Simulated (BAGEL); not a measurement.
**HF/6-31G(d) (density fitting with qzvpp-jkfit, spherical functions) run of SiNH3ClF (SMILES N[SiH](F)Cl)**

Aim: the vertical singlet–triplet gap of SiNH3ClF at HF/6-31G* (density fitting with qzvpp-jkfit, spherical functions), from 2 runs. 

Program for the calculation: BAGEL 1.2.2.

1 further run of the same task is left out (it didn't finish).

### Step 1. Starting point

SiNH3ClF has 7 atoms, charge 0, and is taken as a singlet. As SMILES, `N[SiH](F)Cl`. The coordinates come from a PBE0-D4/def2-TZVP relaxation. This is one conformer, not always the lowest.

Bond lengths: N1–Si2 1.685 Å, Si2–F3 1.593 Å, Si2–Cl4 2.039 Å, N1–H5 1.006 Å, N1–H6 1.006 Å, Si2–H7 1.471 Å. Angles: N1–Si2–F3 114.5°, N1–Si2–Cl4 107.9°, F3–Si2–Cl4 105.8°, N1–Si2–H7 110.7°, F3–Si2–H7 106.2°, Cl4–Si2–H7 111.6°, Si2–N1–H5 122.2°, Si2–N1–H6 121.7°, H5–N1–H6 112.7°.

### Step 2. The energy at HF/6-31G(d) (density fitting with qzvpp-jkfit, spherical functions)

Input file hf.json:

```json
{ "bagel": [

{
  "title": "molecule",
  "basis": "6-31gs.json",
  "df_basis": "qzvpp-jkfit",
  "angstrom": true,
  "geometry": [
    { "atom": "N", "xyz": [      -0.717200,      -0.734700,      -0.309900 ] },
    { "atom": "Si", "xyz": [       0.501500,       0.342900,       0.130400 ] },
    { "atom": "F", "xyz": [       0.745100,       0.460300,       1.700700 ] },
    { "atom": "Cl", "xyz": [      -0.054300,       2.205200,      -0.486900 ] },
    { "atom": "H", "xyz": [      -1.691000,      -0.482900,      -0.285700 ] },
    { "atom": "H", "xyz": [      -0.573900,      -1.730700,      -0.293500 ] },
    { "atom": "H", "xyz": [       1.789800,      -0.060200,      -0.455100 ] }
  ]
},

{
  "title": "hf"
},

{
  "title": "print",
  "file": "orbitals.molden",
  "orbitals": true
}

]}
```

The basis set 6-31G* is read from a file made from the Basis Set Exchange's data (not shown).

The run is started by

```sh
BAGEL_NUM_THREADS=1 BAGEL hf.json > hf.out
```

What it wrote:

```text
* using 1 threads per process

  ===============================================================
  ===============================================================

  *** Geometry ***

  { "atom" : "N", "xyz" : [     -1.355312,     -1.388382,     -0.585626 ] },
  { "atom" : "Si", "xyz" : [      0.947698,      0.647987,      0.246420 ] },
  { "atom" : "F", "xyz" : [      1.408035,      0.869841,      3.213857 ] },
  { "atom" : "Cl", "xyz" : [     -0.102612,      4.167224,     -0.920108 ] },
  { "atom" : "H", "xyz" : [     -3.195527,     -0.912549,     -0.539895 ] },
  { "atom" : "H", "xyz" : [     -1.084514,     -3.270549,     -0.554635 ] },
  { "atom" : "H", "xyz" : [      3.382232,     -0.113762,     -0.860014 ] },

  Number of auxiliary basis functions:      464

  Since a DF basis is specified, we compute 2- and 3-index integrals:
    o Being stored without compression. Storage requirement is 0.018 GB

  Number of basis functions:       70
  Number of electrons      :       50

    * METHOD: MOLECULE                             0.20

  *** RHF ***

  === Nuclear Repulsion ===
   228.9084538153

      * DIIS with orbital gradients will be used.

  === RHF iteration (6-31gs.json) ===
      0       -903.95585241          0.02359266           0.06
      1       -904.11263634          0.01348088           0.06
      2       -904.17747456          0.00129380           0.06
      3       -904.17834562          0.00039991           0.06
      4       -904.17842467          0.00008248           0.06
      5       -904.17842852          0.00002367           0.06
      6       -904.17842894          0.00000808           0.06
      7       -904.17842901          0.00000156           0.06
      8       -904.17842901          0.00000042           0.06
      9       -904.17842901          0.00000018           0.06
     10       -904.17842901          0.00000005           0.06
     11       -904.17842901          0.00000002           0.06
     12       -904.17842901          0.00000001           0.06
    * SCF iteration converged.

    * Permanent dipole moment:
           (    0.350686,     1.072638,     0.263100) a.u.

    * METHOD: HF                                   0.94

    * METHOD: PRINT                                0.01

  ===============================================================
```

Run time: 1.3 s. Hardware: 1 thread of Arm Neoverse V2, shared host; peak memory 0.098 GiB.

### Step 3. The triplet at the same level

Input file hf.json:

```json
{ "bagel": [

{
  "title": "molecule",
  "basis": "6-31gs.json",
  "df_basis": "qzvpp-jkfit",
  "angstrom": true,
  "geometry": [
    { "atom": "N", "xyz": [   -0.717200,   -0.734700,   -0.309900 ] },
    { "atom": "Si", "xyz": [    0.501500,    0.342900,    0.130400 ] },
    { "atom": "F", "xyz": [    0.745100,    0.460300,    1.700700 ] },
    { "atom": "Cl", "xyz": [   -0.054300,    2.205200,   -0.486900 ] },
    { "atom": "H", "xyz": [   -1.691000,   -0.482900,   -0.285700 ] },
    { "atom": "H", "xyz": [   -0.573900,   -1.730700,   -0.293500 ] },
    { "atom": "H", "xyz": [    1.789800,   -0.060200,   -0.455100 ] }
  ]
},
{ "title": "uhf", "nopen": 2 },
{ "title": "print", "file": "orbitals.molden", "orbitals": true }

]}
```

The basis set 6-31G* is read from a file made from the Basis Set Exchange's data (not shown).

The run is started by

```sh
BAGEL_NUM_THREADS=1 BAGEL hf.json > hf.out
```

What it wrote:

```text
* using 1 threads per process

  ===============================================================
  ===============================================================

  *** Geometry ***

  { "atom" : "N", "xyz" : [     -1.355312,     -1.388382,     -0.585626 ] },
  { "atom" : "Si", "xyz" : [      0.947698,      0.647987,      0.246420 ] },
  { "atom" : "F", "xyz" : [      1.408035,      0.869841,      3.213857 ] },
  { "atom" : "Cl", "xyz" : [     -0.102612,      4.167224,     -0.920108 ] },
  { "atom" : "H", "xyz" : [     -3.195527,     -0.912549,     -0.539895 ] },
  { "atom" : "H", "xyz" : [     -1.084514,     -3.270549,     -0.554635 ] },
  { "atom" : "H", "xyz" : [      3.382232,     -0.113762,     -0.860014 ] },

  Number of auxiliary basis functions:      464

  Since a DF basis is specified, we compute 2- and 3-index integrals:
    o Being stored without compression. Storage requirement is 0.018 GB

  Number of basis functions:       70
  Number of electrons      :       50

    * METHOD: MOLECULE                             0.20

  *** Open-shell HF ***

  === Nuclear Repulsion ===
   228.9084538153

      * DIIS with orbital gradients will be used.

  === UHF iteration (6-31gs.json) ===
      0       -903.47189157          0.04949164           0.13
      1       -903.61671773          0.04432381           0.12
      2       -903.73764328          0.02977233           0.12
      3       -903.87010520          0.00642031           0.12
      4       -903.89608841          0.00414108           0.12
      5       -903.91346321          0.00208894           0.12
      6       -903.91670455          0.00108733           0.12
      7       -903.91810066          0.00051435           0.12
      8       -903.91832786          0.00030994           0.12
      9       -903.91843207          0.00013099           0.12
     10       -903.91844495          0.00005744           0.12
     11       -903.91844836          0.00003793           0.12
     12       -903.91845063          0.00002604           0.12
     13       -903.91845237          0.00001548           0.12
     14       -903.91845316          0.00000696           0.12
     15       -903.91845327          0.00000393           0.12
     16       -903.91845331          0.00000219           0.12
     17       -903.91845332          0.00000108           0.12
     18       -903.91845333          0.00000044           0.12
     19       -903.91845333          0.00000025           0.12
     20       -903.91845333          0.00000011           0.12
     21       -903.91845333          0.00000007           0.12
     22       -903.91845333          0.00000005           0.12
     23       -903.91845333          0.00000003           0.12
     24       -903.91845333          0.00000002           0.12
     25       -903.91845333          0.00000001           0.12
     26       -903.91845333          0.00000001           0.12
    * SCF iteration converged.

    * S^2 (UHF) is 2.0068

    * Permanent dipole moment:
           (    0.222013,     0.422741,     0.548008) a.u.

    * METHOD: UHF                                  3.47

    * METHOD: PRINT                                0.01

  ===============================================================
```

It took 3.9 s on 1 thread of Arm Neoverse V2, shared host; peak memory 0.098 GiB.

### Step 4. Summary of results

Level: HF/6-31G* (density fitting with qzvpp-jkfit, spherical functions).

```
                                        quantity          value
                           singlet: total energy  -904.17843 Eh
                          singlet: dipole moment         2.95 D
                            singlet: HOMO energy      -11.95 eV
                            singlet: LUMO energy        4.59 eV
                          singlet: HOMO–LUMO gap       16.54 eV
                           triplet: total energy  -903.91845 Eh
                          triplet: dipole moment         1.85 D
                                   triplet: ⟨S²⟩          2.007
vertical energy of the triplet above the singlet       7.074 eV
```

In words: At this shape the triplet lies 7.07 eV (683 kJ/mol) above the singlet.
